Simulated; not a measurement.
# Mo2Ru: a trial structure relaxed

Where does Mo2Ru go from the start given, SrC2 type (C2/c, No. 15)?

Computed with an electronic-structure code (DFT PBE, scalar-relativistic, plane waves, PAW, unless a step's input says otherwise).

### 1 The system as given

Symmetry: C2/c, No. 15, monoclinic system. The conventional cell has a = 6.674 Å, b = 4.232 Å, c = 7.278 Å, α = 90.00°, β = 107.22°, γ = 90.00°. Around Mo (site symmetry 1) lie 1 Mo at 1.12 Å. Ru (site symmetry 2) has 8 Mo at 2.62 to 2.87 Å as nearest neighbours.

As a file:

```xyz
6
Lattice="3.3369 -2.1162 0.0000 3.3369 2.1162 0.0000 -2.1547 0.0000 6.9520" Properties=species:S:1:pos:R:3 pbc="T T T"
Mo    1.7239    0.6983    0.4241
Mo    3.8726    0.6983    3.0519
Mo    2.7953   -0.6983    6.5280
Mo    0.6466   -0.6983    3.9001
Ru    2.7983   -1.3404    1.7380
Ru    1.7209    1.3404    5.2140
```

### 2 A first look at the start

input.yaml

```yaml
crystal:
  lattice:
    - [3.3369258948, -2.1162044696, 0.0]
    - [3.3369258948, 2.1162044696, 0.0]
    - [-2.1546723031, 0.0, 6.9520402494]
  atoms:
    - { symbol: Mo, position: [0.113, 0.443, 0.061] }
    - { symbol: Mo, position: [0.557, 0.887, 0.439] }
    - { symbol: Mo, position: [0.887, 0.557, 0.939] }
    - { symbol: Mo, position: [0.443, 0.113, 0.561] }
    - { symbol: Ru, position: [0.8167, 0.1833, 0.25] }
    - { symbol: Ru, position: [0.1833, 0.8167, 0.75] }
basis:
  ecutwfc: 420
kpoints:
  mp_grid: { grid: [6, 6, 4] }
hamiltonian:
  xc: pbe
scf:
  occupations: { method: gaussian, width: 0.1 }
  lower_state_search: "off"
output:
  forces: true
  stress: true
  eigenvalues: true
```

The program printed, shortened:

```text
[...]
SCF converged after 14 iterations
Free energy (F): -31337.647179 eV
[...]
E sigma→0 (E₀):  -31337.633475 eV
Entropy (-TS):   -0.027408 eV (-4.568 meV/atom)
Fermi energy:    18.679350 eV
[...]
--- Forces (eV/Å), atoms counted from 1 ---
  atom   1  Mo    59.75274387  -379.90683180   445.96248916
  atom   2  Mo   -59.75274387  -379.90683180  -445.96248916
  atom   3  Mo   -59.75274387   379.90683180  -445.96248916
  atom   4  Mo    59.75274387   379.90683180   445.96248916
  atom   5  Ru    -0.00000000    -0.83832166    -0.00000000
  atom   6  Ru     0.00000000     0.83832166     0.00000000
[...]
--- Stress (GPa, compression-positive) ---
       45.772067      -0.000000     162.192339
       -0.000000     917.482147      -0.000000
      162.192345      -0.000000    1257.159105
  P = ⅓ Tr σ = 740.1378 GPa (7401.378 kbar)
--- Band table (eV; the first three rows and the last of 47) ---
[...]
```

Wall time 46 s (1 thread of an x86-64 CPU, shared host); peak memory 0.52 GiB.

From the probe: pressure 740.1 GPa, largest force 588.88 eV/Å, gap on this mesh none (metal). Stress or forces are large, so a loose relaxation on a coarse mesh comes first.

### 3 Rough relaxation on the coarse mesh

input.yaml, as its differences from that of step 2:

```diff
@@ -25 +25,6 @@
   eigenvalues: true
+relax:
+  adjacent_minimum: "off"
+  f_tol: 0.04
+  max_steps: 70
+  cell: { stress_tol: 0.4 }
```

The program printed:

```text
Warning: RAYON_NUM_THREADS=1 ignored (pool sized by the plan → 1); use --threads N
Engine: dft, x86_64-unknown-linux-gnu
Pseudopotentials: kind: paw
Pseudopotential: Mo, paw, valence charge 14, recommended cutoff 420 eV (normal), Mo.paw
Pseudopotential: Ru, paw, valence charge 16, recommended cutoff 420 eV (normal), Ru.paw
Functional definition: PBE
  parameter kappa = 0.804
  parameter beta = 0.06672455060314922
  exchange = pbe_x(kappa = kappa, mu = beta*pi^2/3)
  correlation = pbe_c(beta = beta)
Crystal: 6 atoms, lattice volume = 98.185 Å³
Basis set: ecut = 420 eV, 1917 PW (Γ), exchange–correlation on 54×54×100 points (8 copies of the dense FFT grid, shifted against one another)
Bands: 53, of which v1, the nominal top of the filled ones, is band 44 counted from 1 (43 counted from 0)
Symmetry: 4 space group operations
Space group: C2/c (ITA 15), of the structure as read, at distance tolerance 4.6e-5 Å
k-points: 47 of 144
Non-local potential: Mo, projectors of the file, l = 0: 3, l = 1: 2, l = 2: 2, l = 3: 1
Non-local potential: Ru, projectors of the file, l = 0: 3, l = 1: 2, l = 2: 2, l = 3: 1
PAW form: soft (Blöchl's): semilocal exchange-correlation on the pseudo side does not see the compensation charge
PAW one-centre angular grid: Mo, 590 points (default); XC on 64 Gauss nodes
PAW one-centre angular grid: Ru, 590 points (default); XC on 64 Gauss nodes
Initial density: superposition of atomic densities (neutral atoms: chi_scale 0, normalization atom), corrected by the library's trained network
Initial wavefunctions: pseudopotential atomic-orbital guess
Functional: x = pbe(κ = 0.804, μ = 0.2195149727645171), c = pbe(β = 0.06672455060314922)
SCF iter   1: F=—  HF=-110079.239129 eV  |F-HF|=—  |Δ(HF+E_count)|=         —  Δρ=1.57e1  dr2=9.30e4  ethr=1.77e-3  ⟨swp⟩=82.8  Hψ=94535  notcnv=7  defer=319
preconditioner: auto → Resta (q_TF=auto, 2.679 Å⁻¹)  ε∞=1.2  [insulator: Δε(μ)=8.892 eV  Ē_g=24.564 eV  σ=0.100 eV  W_gap=1.00  n_scr=28 (ndim 8)  ℏωp=10.6 eV  f_vac=0.442  D(μ)=0.00/eV (n_scr^D=0)  ε∞_Penn≈1.2  vacuum switching on, ρ_ref=4.4e-2 e/Å³]
SCF iter   2: F=—  HF=-44600.287720 eV  |F-HF|=—  |Δ(HF+E_count)|=    6.55e4  Δρ=7.32e0  dr2=1.53e4  ethr=1.77e-3  ⟨swp⟩=20.6  Hψ=58224  notcnv=0  defer=292
SCF iter   3: F=—  HF=-32155.918190 eV  |F-HF|=—  |Δ(HF+E_count)|=    1.24e4  Δρ=1.61e0  dr2=2.15e3  ethr=1.77e-3  ⟨swp⟩=17.4  Hψ=34260  notcnv=0  defer=130
SCF iter   4: F=—  HF=-31375.470792 eV  |F-HF|=—  |Δ(HF+E_count)|=    7.80e2  Δρ=4.59e-1  dr2=2.19e2  ethr=1.77e-3  ⟨swp⟩=13.7  Hψ=21293  notcnv=0  defer=145
SCF iter   5: F=—  HF=-31354.355433 eV  |F-HF|=—  |Δ(HF+E_count)|=    2.11e1  Δρ=3.47e-1  dr2=1.44e2  ethr=1.77e-3  ⟨swp⟩=12.5  Hψ=12858  notcnv=0  defer=167
SCF iter   6: F=—  HF=-31337.151080 eV  |F-HF|=—  |Δ(HF+E_count)|=    1.72e1  Δρ=9.56e-2  dr2=4.80e0  ethr=1.77e-3  ⟨swp⟩=9.7  Hψ=8864  notcnv=0  defer=143
SCF iter   7: F=—  HF=-31337.471945 eV  |F-HF|=—  |Δ(HF+E_count)|=   3.21e-1  Δρ=4.84e-2  dr2=1.73e0  ethr=1.77e-3  ⟨swp⟩=4.4  Hψ=5390  notcnv=0  defer=96
SCF iter   8: F=—  HF=-31337.625894 eV  |F-HF|=—  |Δ(HF+E_count)|=   1.54e-1  Δρ=1.55e-2  dr2=2.09e-1  ethr=1.77e-3  ⟨swp⟩=4.7  Hψ=4115  notcnv=0  defer=89
SCF iter   9: F=—  HF=-31337.643812 eV  |F-HF|=—  |Δ(HF+E_count)|=   1.79e-2  Δρ=3.44e-3  dr2=8.11e-3  ethr=2.37e-4  ⟨swp⟩=3.6  Hψ=3810  notcnv=0  defer=87
SCF iter  10: F=—  HF=-31337.647835 eV  |F-HF|=—  |Δ(HF+E_count)|=   4.02e-3  Δρ=1.72e-3  dr2=4.45e-3  ethr=9.21e-6  ⟨swp⟩=2.7  Hψ=3971  notcnv=0  defer=84
SCF iter  11: F=—  HF=-31337.647216 eV  |F-HF|=—  |Δ(HF+E_count)|=   6.19e-4  Δρ=3.57e-4  dr2=1.54e-4  ethr=5.06e-6  ⟨swp⟩=2.2  Hψ=2988  notcnv=0  defer=82
SCF iter  12: F=—  HF=-31337.647189 eV  |F-HF|=—  |Δ(HF+E_count)|=   2.64e-5  Δρ=5.56e-5  dr2=2.79e-6  ethr=1.75e-7  ⟨swp⟩=2.3  Hψ=3628  notcnv=0  defer=82
SCF iter  13: F=—  HF=-31337.647179 eV  |F-HF|=—  |Δ(HF+E_count)|=   1.00e-5  Δρ=1.61e-5  dr2=1.52e-7  ethr=3.17e-9  ⟨swp⟩=2.2  Hψ=4186  notcnv=0  defer=81
SCF iter  14: F=-31337.647179 eV  HF=-31337.647179 eV  |F-HF|=3.27e-11  |Δ(HF+E_count)|=   1.87e-9  Δρ=2.95e-6  dr2=5.13e-9  ethr=1.14e-10  ⟨swp⟩=15.3  Hψ=13633  notcnv=0
SCF 1 converged in 14 iterations: F = -31337.647179 eV  dr2 = 5.13e-9
relax step   1: F+E_penalty+E_count = -31337.64717930 eV  Δ(F+E_penalty+E_count) = +0.000e0 eV  max|allowed force component| = 4.460e2 eV/Å  Δτ_max = 0.0000 Å  P = +740.138 GPa  Ω = 98.185 Å³  (14 SCF iters, dr2 threshold 1.00e-7 eV, accepted)
[... from here on, the SCF cycles and remarks between the steps are left out ...]
relax step   2: F+E_penalty+E_count = -31546.84079362 eV  Δ(F+E_penalty+E_count) = -2.092e2 eV  max|allowed force component| = 5.726e1 eV/Å  Δτ_max = 0.1950 Å  P = +143.004 GPa  Ω = 100.305 Å³  energy of the carried Pulay correction = -2.071e-2 eV  (8 SCF iters, dr2 threshold 6.00e-7 eV, accepted)
relax step   3: F+E_penalty+E_count = -31557.17720952 eV  Δ(F+E_penalty+E_count) = -1.034e1 eV  max|allowed force component| = 3.688e1 eV/Å  Δτ_max = 0.0288 Å  P = +85.987 GPa  Ω = 107.255 Å³  energy of the carried Pulay correction = -8.563e-2 eV  (7 SCF iters, dr2 threshold 6.00e-7 eV, accepted)
relax step   4: F+E_penalty+E_count = -31567.99219505 eV  Δ(F+E_penalty+E_count) = -1.081e1 eV  max|allowed force component| = 1.448e1 eV/Å  Δτ_max = 0.1145 Å  P = +28.300 GPa  Ω = 114.055 Å³  energy of the carried Pulay correction = -1.451e-1 eV  (7 SCF iters, dr2 threshold 6.00e-7 eV, accepted)
relax step   5: F+E_penalty+E_count = -31572.68387920 eV  Δ(F+E_penalty+E_count) = -4.692e0 eV  max|allowed force component| = 4.193e0 eV/Å  Δτ_max = 0.1476 Å  P = -2.418 GPa  Ω = 118.189 Å³  energy of the carried Pulay correction = -1.794e-1 eV  (7 SCF iters, dr2 threshold 6.00e-7 eV, accepted)
relax step   6: F+E_penalty+E_count = -31574.19378950 eV  Δ(F+E_penalty+E_count) = -1.510e0 eV  max|allowed force component| = 2.160e0 eV/Å  Δτ_max = 0.0793 Å  P = -9.074 GPa  Ω = 116.570 Å³  energy of the carried Pulay correction = -1.661e-1 eV  (7 SCF iters, dr2 threshold 6.00e-7 eV, accepted)
relax step   7: F+E_penalty+E_count = -31575.17389502 eV  Δ(F+E_penalty+E_count) = -9.801e-1 eV  max|allowed force component| = 1.471e0 eV/Å  Δτ_max = 0.0632 Å  P = -9.473 GPa  Ω = 112.880 Å³  energy of the carried Pulay correction = -1.351e-1 eV  (6 SCF iters, dr2 threshold 6.00e-7 eV, accepted)
relax step   8: F+E_penalty+E_count = -31575.92673363 eV  Δ(F+E_penalty+E_count) = -7.528e-1 eV  max|allowed force component| = 1.283e0 eV/Å  Δτ_max = 0.0541 Å  P = -4.431 GPa  Ω = 107.381 Å³  energy of the carried Pulay correction = -8.677e-2 eV  (6 SCF iters, dr2 threshold 6.00e-7 eV, accepted)
relax step   9: F+E_penalty+E_count = -31576.60817574 eV  Δ(F+E_penalty+E_count) = -6.814e-1 eV  max|allowed force component| = 1.066e0 eV/Å  Δτ_max = 0.0998 Å  P = +3.230 GPa  Ω = 101.407 Å³  energy of the carried Pulay correction = -3.131e-2 eV  (6 SCF iters, dr2 threshold 6.00e-7 eV, accepted)
relax step  10: F+E_penalty+E_count = -31577.37451548 eV  Δ(F+E_penalty+E_count) = -7.663e-1 eV  max|allowed force component| = 1.062e0 eV/Å  Δτ_max = 0.1311 Å  P = +7.681 GPa  Ω = 97.170 Å³  energy of the carried Pulay correction = +1.008e-2 eV  (6 SCF iters, dr2 threshold 6.00e-7 eV, accepted)
relax step  11: F+E_penalty+E_count = -31578.19534052 eV  Δ(F+E_penalty+E_count) = -8.208e-1 eV  max|allowed force component| = 1.379e0 eV/Å  Δτ_max = 0.1085 Å  P = +8.971 GPa  Ω = 94.350 Å³  energy of the carried Pulay correction = +3.863e-2 eV  (6 SCF iters, dr2 threshold 6.00e-7 eV, accepted)
relax step  12: F+E_penalty+E_count = -31579.37533970 eV  Δ(F+E_penalty+E_count) = -1.180e0 eV  max|allowed force component| = 9.365e-1 eV/Å  Δτ_max = 0.1697 Å  P = +3.366 GPa  Ω = 92.901 Å³  energy of the carried Pulay correction = +5.363e-2 eV  (7 SCF iters, dr2 threshold 6.00e-7 eV, accepted)
relax step  13: F+E_penalty+E_count = -31579.68295670 eV  Δ(F+E_penalty+E_count) = -3.076e-1 eV  max|allowed force component| = 8.195e-1 eV/Å  Δτ_max = 0.1950 Å  P = +5.411 GPa  Ω = 90.712 Å³  energy of the carried Pulay correction = +7.674e-2 eV  (7 SCF iters, dr2 threshold 6.00e-7 eV, accepted)
relax step  14: F+E_penalty+E_count = -31579.75350878 eV  Δ(F+E_penalty+E_count) = -7.055e-2 eV  max|allowed force component| = 7.301e-1 eV/Å  Δτ_max = 0.0524 Å  P = -8.140 GPa  Ω = 95.354 Å³  energy of the carried Pulay correction = +2.838e-2 eV  (6 SCF iters, dr2 threshold 6.00e-7 eV, accepted)
relax step  15: F+E_penalty+E_count = -31580.22750497 eV  Δ(F+E_penalty+E_count) = -4.740e-1 eV  max|allowed force component| = 4.652e-1 eV/Å  Δτ_max = 0.2000 Å  P = +2.567 GPa  Ω = 91.053 Å³  energy of the carried Pulay correction = +7.310e-2 eV  (7 SCF iters, dr2 threshold 6.00e-7 eV, accepted)
relax step  16: F+E_penalty+E_count = -31580.21925375 eV  Δ(F+E_penalty+E_count) = +8.251e-3 eV  max|allowed force component| = 4.777e-1 eV/Å  Δτ_max = 0.1096 Å  P = -1.606 GPa  Ω = 93.088 Å³  energy of the carried Pulay correction = +5.168e-2 eV  (6 SCF iters, dr2 threshold 6.00e-7 eV, accepted)
relax step  17: F+E_penalty+E_count = -31580.16149223 eV  Δ(F+E_penalty+E_count) = +5.776e-2 eV  max|allowed force component| = 6.170e-1 eV/Å  Δτ_max = 0.1435 Å  P = -2.851 GPa  Ω = 92.951 Å³  energy of the carried Pulay correction = +5.312e-2 eV  (6 SCF iters, dr2 threshold 6.00e-7 eV, rejected (line search))
relax step  18: F+E_penalty+E_count = -31580.27277497 eV  Δ(F+E_penalty+E_count) = -5.352e-2 eV  max|allowed force component| = 3.700e-1 eV/Å  Δτ_max = 0.0718 Å  P = +1.421 GPa  Ω = 92.074 Å³  energy of the carried Pulay correction = +6.230e-2 eV  (8 SCF iters, accepted)
relax step  19: F+E_penalty+E_count = -31580.28521967 eV  Δ(F+E_penalty+E_count) = -1.244e-2 eV  max|allowed force component| = 1.099e-1 eV/Å  Δτ_max = 0.0506 Å  P = -1.107 GPa  Ω = 92.432 Å³  energy of the carried Pulay correction = +5.854e-2 eV  (6 SCF iters, dr2 threshold 6.00e-7 eV, accepted)
relax step  20: F+E_penalty+E_count = -31580.29251202 eV  Δ(F+E_penalty+E_count) = -7.292e-3 eV  max|allowed force component| = 2.469e-2 eV/Å  Δτ_max = 0.0166 Å  P = +0.068 GPa  Ω = 92.188 Å³  energy of the carried Pulay correction = +6.110e-2 eV  (6 SCF iters, dr2 threshold 6.00e-7 eV, accepted)
relax step  21: F+E_penalty+E_count = -31580.36997284 eV  Δ(F+E_penalty+E_count) = -7.746e-2 eV  max|allowed force component| = 2.429e-2 eV/Å  Δτ_max = 0.0000 Å  P = -0.135 GPa  Ω = 92.188 Å³  stress off target by 2.14e0 GPa  SCF on the basis re-selected at this cell (its energy is not comparable with the rows above)  (6 SCF iters)
relax step  22: F+E_penalty+E_count = -31580.38185740 eV  Δ(F+E_penalty+E_count) = -1.188e-2 eV  max|allowed force component| = 5.006e-2 eV/Å  Δτ_max = 0.0033 Å  P = +0.226 GPa  Ω = 92.027 Å³  energy of the carried Pulay correction = +4.675e-5 eV  (6 SCF iters, dr2 threshold 6.00e-7 eV, accepted)
relax step  23: F+E_penalty+E_count = -31580.38440067 eV  Δ(F+E_penalty+E_count) = -2.543e-3 eV  max|allowed force component| = 2.893e-2 eV/Å  Δτ_max = 0.0051 Å  P = +0.021 GPa  Ω = 92.078 Å³  energy of the carried Pulay correction = +3.111e-5 eV  (6 SCF iters, dr2 threshold 6.00e-7 eV, accepted)
relax step  24: F+E_penalty+E_count = -31580.38434940 eV  Δ(F+E_penalty+E_count) = +5.127e-5 eV  max|allowed force component| = 2.891e-2 eV/Å  Δτ_max = 0.0000 Å  P = +0.022 GPa  Ω = 92.078 Å³  stress off target by 1.54e-1 GPa  SCF on the basis re-selected at this cell (its energy is not comparable with the rows above)  (7 SCF iters)
basis re-selected at this cell: Δ(F+E_penalty+E_count) = +5.127e-5 eV, ΔP = +0.001 GPa vs the last step (what re-selecting the basis moved, of the pressure what is left beyond the Pulay correction that the steps carried, after the strain that the cell walked since its last selection, with what the two solves' SCF thresholds leave and, on support functions, any second-order correction that the steps lacked; it is no measure of the basis error at this ecutwfc). The dense FFT grid was sized anew with the basis: this SCF ran on 30×30×36 points, the steps before it on 30×30×40, so part of this shift can come from that change (see relax.cell in the input reference). This SCF's stress stands 1.54e-1 GPa from its target on what of the cell is left free (relax.cell.stress_tol is 4.00e-1 GPa) and its largest allowed force component is 2.89e-2 eV/Å (relax.f_tol is 4.00e-2 eV/Å): within both
SCF converged after 7 iterations
Free energy (F): -31580.384349 eV
Harris-Foulkes:  -31580.384349 eV  (|F-HF|=3.64e-12)
Internal energy: -31580.353127 eV  (E = F + TS)
E sigma→0 (E₀):  -31580.368738 eV
Entropy (-TS):   -0.031223 eV (-5.204 meV/atom)
Fermi energy:    21.182509 eV
--- Per-component energies (eV) ---
  E_band       = -392.175633
  E_kinetic    = 2790.804879
  E_local      = -5952.147968  (includes V_loc(G=0)·N_el)
  E_nonlocal   = 1258.163198
  E_hartree    = 1961.968724
  E_xc         = -1114.243407
  E_vxc        = -1393.379228  (∫ρ·V_xc dr)
  E_paw        = -19726.814420  (= ΣΔE_a)
  E_vpaw       = -1019.553775  (= ΣTr[D̂ρ^β])
  E_aug_tail   = -0.000192  (compensation charges beyond the density's cutoff)
  E_ewald      = -10798.083941
  E_smearing   = -0.031223  (= −TS)
  E_closure    = 0.000000  (closes the sum)
  Σ components = -31580.384349   (vs F -31580.384349, Δ=0.00e0)
--- Forces (eV/Å), atoms counted from 1 ---
  atom   1  Mo     0.02488024     0.02891499    -0.00379027
  atom   2  Mo    -0.02488024     0.02891499     0.00379027
  atom   3  Mo    -0.02488024    -0.02891499     0.00379027
  atom   4  Mo     0.02488024    -0.02891499    -0.00379027
  atom   5  Ru    -0.00000000    -0.01258692    -0.00000000
  atom   6  Ru     0.00000000     0.01258692     0.00000000
  max |Σ_I F_I| component: 6.94e-18 eV/Å
--- Stress (GPa, compression-positive) ---
        0.100437       0.000000      -0.006837
        0.000000      -0.154328      -0.000000
       -0.006837      -0.000000       0.119650
  P = ⅓ Tr σ = 0.0219 GPa (0.219 kbar)
--- Band table (eV; the first three rows and the last of 47) ---
  k-point 0: bands = ["-51.7485", "-51.7003", "-40.0244", "-39.8707", "-39.7963", "-39.6888", "-21.8919", "-21.7884", "-21.7880", "-21.7462", "-21.7317", "-21.4366", "-14.5518", "-14.4241", "-14.3891", "-14.3636", "-14.1871", "-14.1472", "-13.6870", "-13.6829", "-13.5707", "-13.5675", "-13.4547", "-13.3868", "13.8373", "15.6122", "15.6147", "16.8096", "17.3938", "17.4151", "17.5323", "17.9920", "18.0955", "18.1894", "18.2205", "18.2609", "18.3608", "18.5898", "18.9054", "19.2506", "19.3646", "19.4160", "21.1292", "21.2376", "21.7070", "21.8480", "23.0136", "23.0930", "23.1902", "23.2465", "23.2601", "23.3105", "23.8075"]
[... 3 lines left out ...]
--- Relaxed structure (22 steps of the walk, 21 accepted, 2 SCFs on fresh bases) ---
  F+E_penalty+E_count = -31580.38434940 eV   max|allowed force component| = 2.891e-2 eV/Å   (the final SCF, on the basis selected at the relaxed cell)
  cell:  # Å, volume = 92.0782 Å³
    - [3.723795676732816, -2.2607641301301182, 0.6712248323228293]
    - [3.723795676732816, 2.2607641301301182, 0.6712248323228295]
    - [-1.006068897600094, 3.696304179563754e-16, 5.287372836826866]
  atoms:
    - { symbol: Mo, position: [0.3274703719012944, 0.33364037996916834, 0.07207902539346318] }
    - { symbol: Mo, position: [0.6663596200308318, 0.6725296280987056, 0.4279209746065368] }
    - { symbol: Mo, position: [0.6725296280987056, 0.6663596200308317, 0.9279209746065369] }
    - { symbol: Mo, position: [0.3336403799691684, 0.3274703719012944, 0.5720790253934632] }
    - { symbol: Ru, position: [1.0475100078515407, -0.04751000785154063, 0.25] }
    - { symbol: Ru, position: [-0.04751000785154064, 1.0475100078515407, 0.7500000000000001] }
```

Wall time 5.1 min (1 thread of an x86-64 CPU, shared host); peak memory 0.54 GiB.

The steps of the relaxation:

| step | E - E(step 1) (eV/cell) | largest force component (eV/Å) | pressure (GPa) | volume (Å³) |
| --- | --- | --- | --- | --- |
| 1 | 0.0000 | 445.9625 | 740.14 | 98.19 |
| 2 | -209.1936 | 57.2647 | 143.00 | 100.30 |
| 3 | -219.5300 | 36.8820 | 85.99 | 107.25 |
| 4 | -230.3450 | 14.4781 | 28.30 | 114.05 |
| 5 | -235.0367 | 4.1929 | -2.42 | 118.19 |
| 6 | -236.5466 | 2.1596 | -9.07 | 116.57 |
| 7 | -237.5267 | 1.4706 | -9.47 | 112.88 |
| 8 | -238.2796 | 1.2832 | -4.43 | 107.38 |
| 9 | -238.9610 | 1.0662 | 3.23 | 101.41 |
| 10 | -239.7273 | 1.0624 | 7.68 | 97.17 |
| 11 | -240.5482 | 1.3793 | 8.97 | 94.35 |
| 12 | -241.7282 | 0.9365 | 3.37 | 92.90 |
| 13 | -242.0358 | 0.8195 | 5.41 | 90.71 |
| 14 | -242.1063 | 0.7301 | -8.14 | 95.35 |
| 15 | -242.5803 | 0.4652 | 2.57 | 91.05 |
| 16 | -242.5721 | 0.4777 | -1.61 | 93.09 |
| 17 | -242.5143 | 0.6170 | -2.85 | 92.95 |
| 18 | -242.6256 | 0.3700 | 1.42 | 92.07 |
| 19 | -242.6380 | 0.1099 | -1.11 | 92.43 |
| 20 | -242.6453 | 0.0247 | 0.07 | 92.19 |
| 21 | -242.7228 | 0.0243 | -0.14 | 92.19 |
| 22 | -242.7347 | 0.0501 | 0.23 | 92.03 |
| 23 | -242.7372 | 0.0289 | 0.02 | 92.08 |
| 24 | -242.7372 | 0.0289 | 0.02 | 92.08 |

Step 1 is the start. Steps 21, 24 each repeat the geometry before them on a plane-wave basis chosen anew, so the energy can jump there without any move. The walk judges its steps with a correction for the finite basis (Pulay term) that this column leaves out, so accepted steps can climb here and lower ones be refused.

Lengths and angles in the start's conventional setting:

|  | before | after | change |
| --- | --- | --- | --- |
| a (Å) | 6.674 | 7.568 | +13.4 % |
| b (Å) | 4.232 | 4.522 | +6.8 % |
| c (Å) | 7.278 | 5.382 | -26.1 % |
| β (°) | 107.22 | 90.56 | -15.5 % |
| volume (Å³/atom) | 16.36 | 15.35 | -6.2 % |
| shortest distance (Å) | 1.118 | 2.582 | +131.0 % |
| space group (0.01 Å) | C2/c | C2/c | same |

Forces and stress were held to the start's 4 operations: a distortion of lower symmetry was not tested.

[end of part 1 of 2]
